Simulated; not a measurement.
# One shape, several levels: GaH3F− (SMILES [F][GaH3-])

We compute a comparison of 3 runs (SVWN5/STO-3G, UPBE/STO-3G, UMP2/STO-3G) of GaH3F−. 

The results are computed with an electronic-structure code.

27 further runs of the same task are left out: 26 that didn't finish, 1 set aside as unsound or not needed.

## 1. Starting point

GaH3F− has 5 atoms, charge -1, and is taken as a singlet. SMILES: `[F][GaH3-]`. The Ga2–F1 distance was set to 2.226 Å, away from the relaxed value.

Bond lengths: Ga2–H3 1.554 Å, Ga2–H4 1.555 Å, Ga2–H5 1.553 Å. Angles: H3–Ga2–H4 112.4°, H3–Ga2–H5 112.1°, H4–Ga2–H5 112.7°.

## 2. The energy at SVWN5/STO-3G (run 1)

The input, job.yaml:

```yaml
crystal:
  periodic: [false, false, false]
  atoms:
    - {symbol: F, position_ang: [-0.633034, -0.626596, 1.937414]}
    - {symbol: Ga, position_ang: [0.029420, 0.026920, -0.084310]}
    - {symbol: H, position_ang: [-0.873870, 1.229730, -0.473840]}
    - {symbol: H, position_ang: [-0.177300, -1.196140, -1.021500]}
    - {symbol: H, position_ang: [1.522310, 0.435400, 0.046550]}
basis:
  gaussian:
    orbitals: STO-3G
accuracy: high
hamiltonian:
  xc: {name: SVWN5}
total_charge: -1
```

On the command line:

```bash
dft run job.yaml --threads 1 --pin off --max-ram 2610MiB --events-out events.jsonl --progress --plain --runs-dir runs
```

The program printed:

```text
Warning: RAYON_NUM_THREADS=1 ignored (pool sized by the plan → 1); use --threads N
Functional definition: SVWN5
  name "SVWN5"
  exchange = slater_x
  correlation = vwn5_c
377 factors; integrals over basis functions are off by at most 2.5e-8 eV
mean field evaluation 1: about -53759.8016 eV, gradient 2.4e2 eV
mean field evaluation 2: about -54033.0270 eV, gradient 8.3e1 eV
mean field evaluation 4: about -54300.3126 eV, gradient 1.4e2 eV
mean field evaluation 8: about -54261.3831 eV, gradient 2.3e2 eV
mean field evaluation 16: about -54378.4712 eV, gradient 2.9e-1 eV
mean field evaluation 32: about -54337.2907 eV, gradient 7.0e1 eV
mean field -54378.46972300 eV, -1998.3719032695 hartree, gradient 1.8e-8 eV, S^2 0.000000; 4 other end points of the search recorded, 0 dependent functions left out
reference -54378.46972470 eV, -1998.3719033322 hartree; 22, 22 occupied and 4, 4 virtual orbitals, 377 factors
Total energy: -54378.46972470 eV, -1998.3719033322 hartree
```

Wall time 1.1 s (1 thread of Arm Neoverse V2, shared host); peak memory 0.09 GiB.

## 3. A single-point energy at UPBE/STO-3G (run 2)

The input, run.yaml:

```yaml
crystal:
  periodic: [false, false, false]
  atoms:
    - {symbol: F, position_ang: [-0.633034, -0.626596, 1.937414]}
    - {symbol: Ga, position_ang: [0.029420, 0.026920, -0.084310]}
    - {symbol: H, position_ang: [-0.873870, 1.229730, -0.473840]}
    - {symbol: H, position_ang: [-0.177300, -1.196140, -1.021500]}
    - {symbol: H, position_ang: [1.522310, 0.435400, 0.046550]}
basis:
  gaussian: {orbitals: STO-3G}
accuracy: high
hamiltonian: {xc: pbe}
magnetization: {spin_polarized: true, initial_magnetization: 0}
total_charge: -1
```

On the command line:

```bash
dft run run.yaml --threads 1 --pin off --max-ram 2610MiB --events-out events.jsonl --progress --plain --runs-dir runs
```

The program printed (excerpt; [...] marks lines left out):

```text
Warning: RAYON_NUM_THREADS=1 ignored (pool sized by the plan → 1); use --threads N
Functional definition: PBE
  name "PBE"
[...]
377 factors; integrals over basis functions are off by at most 2.5e-8 eV
[...]
mean field -54472.83694209 eV, -2001.8398346067 hartree, gradient 5.6e-8 eV, S^2 0.140393; 13 other end points of the search recorded, 0 dependent functions left out
reference -54472.83694386 eV, -2001.8398346717 hartree; 22, 22 occupied and 4, 4 virtual orbitals, 377 factors
Total energy: -54472.83694386 eV, -2001.8398346717 hartree
```

It took 11 s on 1 thread of Arm Neoverse V2, shared host; peak memory 0.13 GiB.

## 4. A single-point energy at UMP2/STO-3G (run 3)

The input, molecule.yaml:

```yaml
crystal:
  periodic: [false, false, false]
  atoms:
    - {symbol: F, position_ang: [-0.633034, -0.626596, 1.937414]}
    - {symbol: Ga, position_ang: [0.029420, 0.026920, -0.084310]}
    - {symbol: H, position_ang: [-0.873870, 1.229730, -0.473840]}
    - {symbol: H, position_ang: [-0.177300, -1.196140, -1.021500]}
    - {symbol: H, position_ang: [1.522310, 0.435400, 0.046550]}
basis:
  gaussian: {orbitals: STO-3G}
magnetization: {spin_polarized: true}
correlation: {method: mp2, frozen_orbitals: {F: 1, Ga: 9, H: 0}}
accuracy: high
total_charge: -1
```

On the command line:

```bash
dft run molecule.yaml --threads 1 --pin off --max-ram 2610MiB --events-out events.jsonl --progress --plain --runs-dir runs
```

The program printed (excerpt; [...] marks lines left out):

```text
Warning: RAYON_NUM_THREADS=1 ignored (pool sized by the plan → 1); use --threads N
Functional definition: HF
  name "HF"
[...]
377 factors; integrals over basis functions are off by at most 2.5e-8 eV
[...]
mean field -54437.35332317 eV, -2000.5358356630 hartree, gradient 2.7e-8 eV, S^2 1.001615; 16 other end points of the search recorded, 0 dependent functions left out
10 core orbitals not correlated: weight in the atoms' cores, before any rotation towards them, 0.999 or more for the frozen orbitals, at most 0.001 for the correlated occupied ones
reference -54437.35332317 eV, -2000.5358356630 hartree; 12, 12 occupied and 4, 4 virtual orbitals, 377 factors
second order -0.96499255 eV of doubles, -0.00000000 eV of singles
Total energy: -54438.31831572 eV, -2000.5712984853 hartree
```

Wall time 1.1 s (1 thread of Arm Neoverse V2, shared host).

## 5. Overview of the runs

```
run         level  frozen core orbitals   energy (Eh)  wall time
  1  SVWN5/STO-3G                     –  -1998.371903      1.1 s
  2   UPBE/STO-3G                     –  -2001.839835       11 s
  3   UMP2/STO-3G                    10  -2000.571298      1.1 s
```

## 6. Summary of results

```
                                           quantity           value
                                run 3: total energy  -2000.57130 Eh
run 3: correlation energy (10 core orbitals frozen)       -35.5 mEh
           run 3: ⟨S²⟩ of the reference determinant           1.002
```

**Reading.** Totals of different functionals can't be ranked against each other. In runs 1, 2, 3 the basis is minimal, so the values are rough. Spin contamination of the reference: run 3 ⟨S²⟩ = 1.00, run 2 ⟨S²⟩ = 0.14. Where it is this large, the reference is a mixture of spin states, and values that rest on it are in doubt. All runs together took 14 s, the longest 11 s.
